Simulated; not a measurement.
# W2CSe2: the cost of one run

Computed with an electronic-structure code (DFT PBE+D3(BJ), scalar-relativistic, plane waves, PAW, unless a step's input says otherwise).

## Step 1: The starting structure

The structure is trigonal, space group P-3m1 (No. 164). The conventional cell has a = 3.150 Å, b = 3.150 Å, c = 23.506 Å, α = 90.00°, β = 90.00°, γ = 120.00°. W (site symmetry 3m) is surrounded by 3 C at 2.22 Å and 3 Se at 2.69 Å. Around C (site symmetry -3m) lie 6 W at 2.22 Å. Se (site symmetry 3m) has 3 W at 2.69 Å as nearest neighbours.

Structure file:

```
CELL_PARAMETERS angstrom
3.14956 0.00000 0.00000
-1.57478 2.72760 0.00000
0.00000 0.00000 23.50573
ATOMIC_POSITIONS crystal
W 0.33333 0.66667 0.55403
W 0.66667 0.33333 0.44597
C 0.00000 0.00000 0.50000
Se 0.00000 0.00000 0.63839
Se 0.00000 0.00000 0.36161
```

Free-standing sheet.

## Step 2: Relaxing the sheet and its cell in the plane

File input.yaml:

```yaml
crystal:
  lattice:
    - [3.14956, 0.0, 0.0]
    - [-1.57478, 2.72759897, 0.0]
    - [0.0, 0.0, 23.5057288899]
  atoms:
    - { symbol: W, position: [0.33333333, 0.66666667, 0.5540301877] }
    - { symbol: W, position: [0.66666667, 0.33333333, 0.4459698123] }
    - { symbol: C, position: [0.0, 0.0, 0.5] }
    - { symbol: Se, position: [0.0, 0.0, 0.6383860275] }
    - { symbol: Se, position: [0.0, 0.0, 0.3616139725] }
basis:
  ecutwfc: 420.0
  fft_grid_basis: typed
kpoints:
  mp_grid: { grid: [12, 12, 1] }
hamiltonian:
  xc: pbe
  dispersion: d3bj
  pseudopotentials: { kind: paw }
scf:
  occupations: { method: gaussian, width: 0.05 }
output:
  forces: true
  eigenvalues: true
  stress: true
efield:
  axis: 3
  dipole_correction: true
  ramp_width: 0.04
relax:
  adjacent_minimum: "off"
  f_tol: 0.02
  max_steps: 60
  cell: { fix: [c, alpha, beta], stress_tol: 0.05 }
```

Command:

```
dft run input.yaml --threads 1 --pin off --max-ram 2211MiB --backend cpu --events-out ev --progress --plain --runs-dir out
```

What time and memory should one allow on 1 thread of Arm Neoverse V1, shared host?

About 2.1 min, with a peak of 0.47 GiB.
